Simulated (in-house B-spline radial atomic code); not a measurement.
**Ds⁸⁰⁺: G0W0 and RPA against the share of exact exchange in the start**

Aim: vary the share of exact exchange in a PBE-based start for Ds⁸⁰⁺ and follow the mean-field level, the G0W0 level and the RPA energy.

Program: an in-house B-spline radial atomic code, version 1. Level of theory: RPA, second order, AC-SOSEX and G0W0 (contour deformation) on a scalar-relativistic mean field, all electrons; no spin-orbit coupling, Breit or QED terms, no two-electron picture change. These are calculated values, not measurements, unless marked.

**1. The system**

```
element                  : darmstadtium (Z = 110)
charge                   : +80
electrons                : 30
configuration            : [Ar] 3d10 4s2
next ion, run as well    : [Ar] 3d10 4s1
Hamiltonian              : scalar-relativistic (spin-free one-electron X2C), finite nucleus
shares of exact exchange : 0.00, 0.10, 0.20, 0.30, 0.40, 0.50, 0.60, 0.70, 0.80, 0.90, 1.00
```

The outer shells:

Ds80+
```
[Ar] core
3d [↑↓][↑↓][↑↓][↑↓][↑↓]
4s [↑↓]
```

**2. Run with 0 % exact exchange**

Input settings:

```ini
Z = 110
electrons = 30.0
configuration = [Ar] 3d10 4s2
hamiltonian = x2c
method = pbeh
lmax = 9
exact_exchange_fraction = 0.0
rms_radius = 6.0522139476378785
spin_polarised = False
box_radius = 1.48
intervals = 58
```

On the command line:

```sh
> python run_gw.py task.json out
```

One command runs all members of the session, one after another, from task.json.

Main fields of the result record, rounded:

```text
status: converged
energies [hartree]:
  mean_field: -38209.94024
  exx_total: -38199.28586
  exchange: -443.6382248
  rpa: -3.0446822
  rpa_summed: -3.0062727
  direct_second_order: -3.1252576
  second_order_exchange: 0.94006116
  sosex: 0.92642078
rpa_by_multipole [hartree]: [-0.81062, -1.14031, -0.452295, -0.287829, -0.145931, -0.0856993, -0.0430658, -0.0242989, -0.0110103, -0.00417971, -0.000893364, -0.000134891]
polarisability [bohr^3: independent particles, RPA]: [0.00235716, 0.00206738]
gap [hartree]: 31.23349
levels [hartree]:
  - {"name": "4s", "occ": 1, "e": -280.1108, "sx": -7.01927, "vxc": -5.74158, "sc": -0.1570588, "z": 0.9985014, "qp": -281.5466, "tail": -0.001057669}
  - {"name": "3d", "occ": 1, "e": -423.5935, "sx": -15.67826, "vxc": -11.30916, "sc": 0.1242625, "z": 0.9983177, "qp": -427.8419, "tail": -0.00348397}
  - {"name": "3p", "occ": 1, "e": -480.3401, "sx": -17.69333, "vxc": -11.78937, "sc": 0.2258064, "z": 0.9933426, "qp": -486.0211, "tail": -0.002896535}
  - {"name": "3s", "occ": 1, "e": -563.5538, "sx": -21.53614, "vxc": -13.76015, "sc": 0.3065355, "z": 0.9779666, "qp": -571.026, "tail": -0.00271132}
  - {"name": "4p", "occ": 0, "e": -248.8773, "sx": -3.047038, "vxc": -4.93048, "sc": -0.1152769, "z": 0.9981598, "qp": -247.1102, "tail": -0.001057206}
ion_energies [hartree]:
  mean_field: -37927.96369
  exx_total: -37917.91802
  exchange: -439.0205894
  rpa: -2.8882394
  rpa_summed: -2.8507944
  direct_second_order: -2.9563555
  second_order_exchange: 0.90461779
  sosex: 0.89329
```

Run time: 6.1 s. Hardware: 1 thread, shared host.

In the record, exx_total is the Hartree-Fock functional on the start's orbitals, rpa_summed the RPA energy up to lmax and rpa the same with the tail beyond it, gap the smallest same-spin excitation energy of the start. For a level, e is the start's value, sx and sc the exchange and correlation self-energies, vxc the start's own term, z the quasi-particle weight, and qp = e + sx − vxc + sc + tail. Deeper levels of weight under 0.85 meet poles of the self-energy and are not shown.

G0W0 moves 4s down by 39.1 eV, to -7661.27 eV.

The largest part of the RPA energy comes from multipole 1 (38 % of the sum).

**3. Run with 10 % exact exchange**

Settings: those of step 2 with these lines changed.

```diff
@@ -6,3 +6,3 @@
 lmax = 9
-exact_exchange_fraction = 0.0
+exact_exchange_fraction = 0.1
 rms_radius = 6.0522139476378785
```

Result record:

```text
status: converged
energies [hartree]:
  mean_field: -38209.04799
  exx_total: -38199.2971
  exchange: -443.6370159
  rpa: -3.0388927
  rpa_summed: -3.0004968
  direct_second_order: -3.1189565
  second_order_exchange: 0.93829829
  sosex: 0.92475944
rpa_by_multipole [hartree]: [-0.808863, -1.13774, -0.451548, -0.28742, -0.145767, -0.0856176, -0.0430375, -0.0242871, -0.011006, -0.00417819, -0.000893112, -0.000134857]
polarisability [bohr^3: independent particles, RPA]: [0.00233659, 0.00205152]
gap [hartree]: 31.55002
levels [hartree]:
  - {"name": "4s", "occ": 1, "e": -280.2433, "sx": -7.014293, "vxc": -5.869378, "sc": -0.1563721, "z": 0.9985195, "qp": -281.5456, "tail": -0.001056731}
  - {"name": "3d", "occ": 1, "e": -424.0384, "sx": -15.67832, "vxc": -11.75477, "sc": 0.1229281, "z": 0.9983375, "qp": -427.8425, "tail": -0.003482902}
  - {"name": "3p", "occ": 1, "e": -480.9392, "sx": -17.69493, "vxc": -12.39003, "sc": 0.2210586, "z": 0.9943718, "qp": -486.0259, "tail": -0.002904045}
  - {"name": "3s", "occ": 1, "e": -564.3407, "sx": -21.53641, "vxc": -14.54699, "sc": 0.2879574, "z": 0.9744253, "qp": -571.0449, "tail": -0.002701101}
  - {"name": "4p", "occ": 0, "e": -248.6932, "sx": -3.042144, "vxc": -4.74011, "sc": -0.1144989, "z": 0.9981889, "qp": -247.1108, "tail": -0.001055554}
ion_energies [hartree]:
  mean_field: -37927.1281
  exx_total: -37917.92917
  exchange: -439.0204171
  rpa: -2.8832661
  rpa_summed: -2.8458338
  direct_second_order: -2.9510216
  second_order_exchange: 0.90310119
  sosex: 0.89183772
```

It took 5.9 s on 1 thread, shared host.

The 4s level moves from -7625.81 to -7661.25 eV (weight 1.00).

**4. Run with 20 % exact exchange**

Settings: those of step 3 with these lines changed.

```diff
@@ -6,3 +6,3 @@
 lmax = 9
-exact_exchange_fraction = 0.1
+exact_exchange_fraction = 0.2
 rms_radius = 6.0522139476378785
```

Result record:

```text
status: converged
energies [hartree]:
  mean_field: -38208.15694
  exx_total: -38199.30714
  exchange: -443.6358095
  rpa: -3.033139
  rpa_summed: -2.9947568
  direct_second_order: -3.112698
  second_order_exchange: 0.93654951
  sosex: 0.92311037
rpa_by_multipole [hartree]: [-0.807114, -1.1352, -0.450804, -0.287013, -0.145603, -0.085536, -0.0430093, -0.0242753, -0.0110016, -0.00417667, -0.000892861, -0.000134822]
polarisability [bohr^3: independent particles, RPA]: [0.00231644, 0.00203595]
gap [hartree]: 31.86633
levels [hartree]:
  - {"name": "4s", "occ": 1, "e": -280.3756, "sx": -7.009327, "vxc": -5.997123, "sc": -0.1556932, "z": 0.9985372, "qp": -281.5446, "tail": -0.001055795}
  - {"name": "3d", "occ": 1, "e": -424.4832, "sx": -15.67838, "vxc": -12.20041, "sc": 0.1216121, "z": 0.9983567, "qp": -427.8431, "tail": -0.003481834}
  - {"name": "3p", "occ": 1, "e": -481.5384, "sx": -17.69653, "vxc": -12.99084, "sc": 0.2165472, "z": 0.994709, "qp": -486.0305, "tail": -0.002905842}
  - {"name": "3s", "occ": 1, "e": -565.1277, "sx": -21.53668, "vxc": -15.334, "sc": 0.2664756, "z": 0.9695364, "qp": -571.0666, "tail": -0.002688165}
  - {"name": "4p", "occ": 0, "e": -248.5093, "sx": -3.037261, "vxc": -4.55005, "sc": -0.1137336, "z": 0.9982173, "qp": -247.1113, "tail": -0.001053904}
ion_energies [hartree]:
  mean_field: -37926.29369
  exx_total: -37917.93913
  exchange: -439.0202462
  rpa: -2.8783172
  rpa_summed: -2.8408975
  direct_second_order: -2.9457153
  second_order_exchange: 0.90159425
  sosex: 0.89039428
```

Run time: 5.8 s. Hardware: 1 thread, shared host.

Highest level 4s: -7629.41 eV in the start, -7661.22 eV after G0W0, weight 1.00.

**5. Run with 30 % exact exchange**

Settings: those of step 4 with these lines changed.

```diff
@@ -6,3 +6,3 @@
 lmax = 9
-exact_exchange_fraction = 0.2
+exact_exchange_fraction = 0.3
 rms_radius = 6.0522139476378785
```

Result record:

```text
status: converged
energies [hartree]:
  mean_field: -38207.26707
  exx_total: -38199.31598
  exchange: -443.6346055
  rpa: -3.0274207
  rpa_summed: -2.989052
  direct_second_order: -3.1064814
  second_order_exchange: 0.93481454
  sosex: 0.92147336
rpa_by_multipole [hartree]: [-0.805373, -1.13267, -0.450063, -0.286607, -0.14544, -0.0854547, -0.0429812, -0.0242636, -0.0109973, -0.00417515, -0.00089261, -0.000134787]
polarisability [bohr^3: independent particles, RPA]: [0.00229667, 0.00202065]
gap [hartree]: 32.1824
levels [hartree]:
  - {"name": "4s", "occ": 1, "e": -280.5079, "sx": -7.004373, "vxc": -6.124816, "sc": -0.1550219, "z": 0.9985545, "qp": -281.5436, "tail": -0.00105486}
  - {"name": "3d", "occ": 1, "e": -424.9281, "sx": -15.67844, "vxc": -12.64607, "sc": 0.1203141, "z": 0.9983755, "qp": -427.8437, "tail": -0.003480765}
  - {"name": "3p", "occ": 1, "e": -482.1378, "sx": -17.69813, "vxc": -13.59178, "sc": 0.2121238, "z": 0.9948312, "qp": -486.0349, "tail": -0.002906005}
  - {"name": "3s", "occ": 1, "e": -565.9148, "sx": -21.53694, "vxc": -16.12115, "sc": 0.2408967, "z": 0.962557, "qp": -571.0924, "tail": -0.002678547}
  - {"name": "4p", "occ": 0, "e": -248.3255, "sx": -3.032389, "vxc": -4.3603, "sc": -0.1129805, "z": 0.9982449, "qp": -247.1117, "tail": -0.001052258}
ion_energies [hartree]:
  mean_field: -37925.46046
  exx_total: -37917.9479
  exchange: -439.0200768
  rpa: -2.8733923
  rpa_summed: -2.8359853
  direct_second_order: -2.9404365
  second_order_exchange: 0.90009682
  sosex: 0.88895953
```

Run time: 5.9 s. Hardware: 1 thread, shared host.

G0W0 moves 4s down by 28.2 eV, to -7661.19 eV.

**6. Run with 40 % exact exchange**

Settings: those of step 5 with these lines changed.

```diff
@@ -6,3 +6,3 @@
 lmax = 9
-exact_exchange_fraction = 0.3
+exact_exchange_fraction = 0.4
 rms_radius = 6.0522139476378785
```

Result record:

```text
status: converged
energies [hartree]:
  mean_field: -38206.3784
  exx_total: -38199.32363
  exchange: -443.6334039
  rpa: -3.0217371
  rpa_summed: -2.983382
  direct_second_order: -3.100306
  second_order_exchange: 0.93309308
  sosex: 0.91984815
rpa_by_multipole [hartree]: [-0.80364, -1.13016, -0.449327, -0.286203, -0.145277, -0.0853736, -0.0429531, -0.0242519, -0.010993, -0.00417364, -0.000892359, -0.000134752]
polarisability [bohr^3: independent particles, RPA]: [0.00227729, 0.00200561]
gap [hartree]: 32.49824
levels [hartree]:
  - {"name": "4s", "occ": 1, "e": -280.6402, "sx": -6.99943, "vxc": -6.252455, "sc": -0.1543581, "z": 0.9985715, "qp": -281.5426, "tail": -0.001053926}
  - {"name": "3d", "occ": 1, "e": -425.373, "sx": -15.6785, "vxc": -13.09176, "sc": 0.1190337, "z": 0.9983938, "qp": -427.8442, "tail": -0.003479695}
  - {"name": "3p", "occ": 1, "e": -482.7373, "sx": -17.69972, "vxc": -14.19286, "sc": 0.2077235, "z": 0.9948545, "qp": -486.0393, "tail": -0.002905488}
  - {"name": "3s", "occ": 1, "e": -566.702, "sx": -21.53719, "vxc": -16.90846, "sc": 0.2093402, "z": 0.9521815, "qp": -571.1241, "tail": -0.002637216}
  - {"name": "4p", "occ": 0, "e": -248.1419, "sx": -3.027529, "vxc": -4.170858, "sc": -0.1122393, "z": 0.9982718, "qp": -247.1119, "tail": -0.001050616}
ion_energies [hartree]:
  mean_field: -37924.62842
  exx_total: -37917.95548
  exchange: -439.0199088
  rpa: -2.8684912
  rpa_summed: -2.8310968
  direct_second_order: -2.9351848
  second_order_exchange: 0.89860872
  sosex: 0.88753333
```

It took 5.8 s on 1 thread, shared host.

G0W0 moves 4s down by 24.6 eV, to -7661.16 eV.

**7. Run with 50 % exact exchange**

Settings: those of step 6 with these lines changed.

```diff
@@ -6,3 +6,3 @@
 lmax = 9
-exact_exchange_fraction = 0.4
+exact_exchange_fraction = 0.5
 rms_radius = 6.0522139476378785
```

Result record:

```text
status: converged
energies [hartree]:
  mean_field: -38205.49091
  exx_total: -38199.33008
  exchange: -443.6322042
  rpa: -3.0160877
  rpa_summed: -2.9777462
  direct_second_order: -3.0941712
  second_order_exchange: 0.93138486
  sosex: 0.91823454
rpa_by_multipole [hartree]: [-0.801915, -1.12767, -0.448595, -0.285801, -0.145115, -0.0852928, -0.0429251, -0.0242401, -0.0109886, -0.00417212, -0.000892109, -0.000134718]
polarisability [bohr^3: independent particles, RPA]: [0.00225829, 0.00199083]
gap [hartree]: 32.81385
levels [hartree]:
  - {"name": "4s", "occ": 1, "e": -280.7723, "sx": -6.994499, "vxc": -6.380042, "sc": -0.1537017, "z": 0.9985882, "qp": -281.5415, "tail": -0.001052993}
  - {"name": "3d", "occ": 1, "e": -425.818, "sx": -15.67856, "vxc": -13.53747, "sc": 0.1177704, "z": 0.9984115, "qp": -427.8448, "tail": -0.003478625}
  - {"name": "3p", "occ": 1, "e": -483.3369, "sx": -17.70132, "vxc": -14.79407, "sc": 0.2033073, "z": 0.9948194, "qp": -486.0437, "tail": -0.00290462}
  - {"name": "3s", "occ": 1, "e": -567.4894, "sx": -21.53744, "vxc": -17.69592, "sc": 0.1686204, "z": 0.9359575, "qp": -571.1649, "tail": -0.002591663}
  - {"name": "4p", "occ": 0, "e": -247.9585, "sx": -3.02268, "vxc": -3.981723, "sc": -0.1115097, "z": 0.998298, "qp": -247.112, "tail": -0.001048976}
ion_energies [hartree]:
  mean_field: -37923.79755
  exx_total: -37917.96187
  exchange: -439.0197423
  rpa: -2.8636136
  rpa_summed: -2.8262318
  direct_second_order: -2.9299598
  second_order_exchange: 0.89712981
  sosex: 0.88611555
```

It took 5.8 s on 1 thread, shared host.

Highest level 4s: -7640.20 eV in the start, -7661.14 eV after G0W0, weight 1.00.

(Part 1 of 2 ends here.)
